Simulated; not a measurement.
# BH4NSiZn: rigid scan of one bond length, by script

How does the energy of BH4NSiZn change as one bond is stretched? Aim: a rigid scan of one bond length, for BH4NSiZn, run from a script.

All numbers are computed with an electronic-structure code through its Python package. Level of theory: r2SCAN/def2-SVP.

## (1) Starting point

Bond lengths: B1–N2 1.503 Å, N2–Si3 1.774 Å, B1–Zn4 2.275 Å, Si3–Zn4 2.346 Å, B1–H5 1.199 Å, N2–H6 1.039 Å, Si3–H7 1.531 Å, Si3–H8 1.446 Å. Angles: B1–N2–Si3 104.7°, B1–N2–H6 108.4°, Si3–N2–H6 107.2°, N2–B1–Zn4 75.7°, N2–B1–H5 136.0°, Zn4–B1–H5 147.9°, N2–Si3–Zn4 69.5°, N2–Si3–H7 108.9°, N2–Si3–H8 110.3°, Zn4–Si3–H7 127.7°, Zn4–Si3–H8 123.9°, H7–Si3–H8 106.0°, B1–Zn4–Si3 68.5°.

The script holds or builds the structure itself.

## (2) The script

File scan_bh4nsizn.py:

```python
# -*- coding: utf-8 -*-
'''Stretching a bond of BH4NSiZn, the rest held rigid.'''

import dft as az
import matplotlib.pyplot as plt
import numpy as np

BASIS = 'def2-SVP'
FUNCTIONAL = 'r2scan'

GEOMETRY = '''
B     0.07650    1.23380   -0.78660
N    -0.33530    0.55450    0.48880
Si    0.34510   -1.07980    0.36740
Zn   -1.03630   -0.62740   -1.47340
H     0.59960    2.27140   -1.08170
H    -1.36960    0.45670    0.48890
H     1.87190   -0.98780    0.43840
H    -0.05980   -1.87850    1.50250
'''

geometry = az.Crystal.molecule()
for line in GEOMETRY.strip().splitlines():
    symbol, *xyz = line.split()
    geometry = geometry.atom(symbol, [float(v) for v in xyz])

symbols = [site.symbol for site in geometry.cartesian_sites]
start = np.array([site.position_ang for site in geometry.cartesian_sites])
axis = (start[4] - start[0]) / np.linalg.norm(start[4] - start[0])
moving = [4]
lengths, energies = [1.055, 1.103, 1.151, 1.199, 1.247, 1.295, 1.343, 1.415], []
for length in lengths:
    xyz = start.copy()
    xyz[moving] += (length - np.linalg.norm(start[4] - start[0])) * axis
    point = az.Crystal.molecule()
    for symbol, place in zip(symbols, xyz):
        point = point.atom(symbol, place.tolist())
    calc = (
        point.calculation()
        .basis(gaussian=BASIS)
        .functional(FUNCTIONAL)
    )
    summary = calc.run(threads=1, pin='off').report
    energies.append(summary['free_energy_ev'])
    print(f'r = {length:6.3f} A  E = {energies[-1]:.5f} eV  <S^2> = {abs(summary["mean_field"]["state"]["spin_squared"]):.3f}')

# quartic fit about the minimum
fit = np.polynomial.Polynomial.fit(lengths, np.array(energies) - min(energies), 4).convert()
roots = [r.real for r in fit.deriv().roots() if abs(r.imag) < 1e-9 and fit.deriv(2)(r.real) > 0]
r_e = min(roots, key=lambda r: abs(r - lengths[int(np.argmin(energies))]))
print(f'minimum of the fit at {r_e:.4f} A, force constant {fit.deriv(2)(r_e):.2f} eV/A^2')
plt.figure(figsize=(4.5, 3))
plt.plot(lengths, np.array(energies) - min(energies), 'o-')
plt.xlabel('bond length (A)')
plt.ylabel('E - E(min) (eV)')
plt.tight_layout()
plt.savefig('scan.png', dpi=100)
```

## (3) Launch

Command:

```console
$ python scan_bh4nsizn.py
```

Log:

```text
r =  1.055 A  E = -58512.11983 eV  <S^2> = 0.000
r =  1.103 A  E = -58512.31597 eV  <S^2> = 0.000
r =  1.151 A  E = -58512.42217 eV  <S^2> = 0.000
r =  1.199 A  E = -58512.45708 eV  <S^2> = 0.000
r =  1.247 A  E = -58512.43574 eV  <S^2> = 0.000
r =  1.295 A  E = -58512.37038 eV  <S^2> = 0.000
r =  1.343 A  E = -58512.27100 eV  <S^2> = 0.000
r =  1.415 A  E = -58512.07556 eV  <S^2> = 0.000
minimum of the fit at 1.2027 A, force constant 23.96 eV/A^2
```

Run time: 62 s. Hardware: 1 thread of Arm Neoverse V1, shared host; peak memory 0.28 GiB.

## (4) The runs side by side

From the records of these 8 runs:

| run | distance (Å) | energy from run 4 (eV) | SCF cycles | CPU time (s) |
| --- | --- | --- | --- | --- |
| 1 | 1.05 | 0.3372 | 20 | 7.6 |
| 2 | 1.10 | 0.1411 | 20 | 7.7 |
| 3 | 1.15 | 0.0349 | 20 | 7.2 |
| 4 | 1.20 | 0.0000 | 20 | 7.2 |
| 5 | 1.25 | 0.0213 | 20 | 7.2 |
| 6 | 1.29 | 0.0867 | 20 | 7.9 |
| 7 | 1.34 | 0.1861 | 20 | 7.8 |
| 8 | 1.42 | 0.3815 | 20 | 7.9 |

## (5) What came out

| quantity | value |
| --- | --- |
| bond length at the fit's minimum | 1.2027 Å |
| runs compared | 8 |
| range of energy | 0.382 eV |
| lowest point, distance (Å) | 1.20 |

In words: The lowest point, at 1.20, lies inside the range. The ends stand 0.337 and 0.382 eV above it. The distance scanned is the script's pair 0, 4. The rest of the molecule is held rigid at a force-field or estimated start geometry, and the basis set is modest; single-reference methods fail as a bond breaks. The orbitals are restricted, so S² is zero by construction.
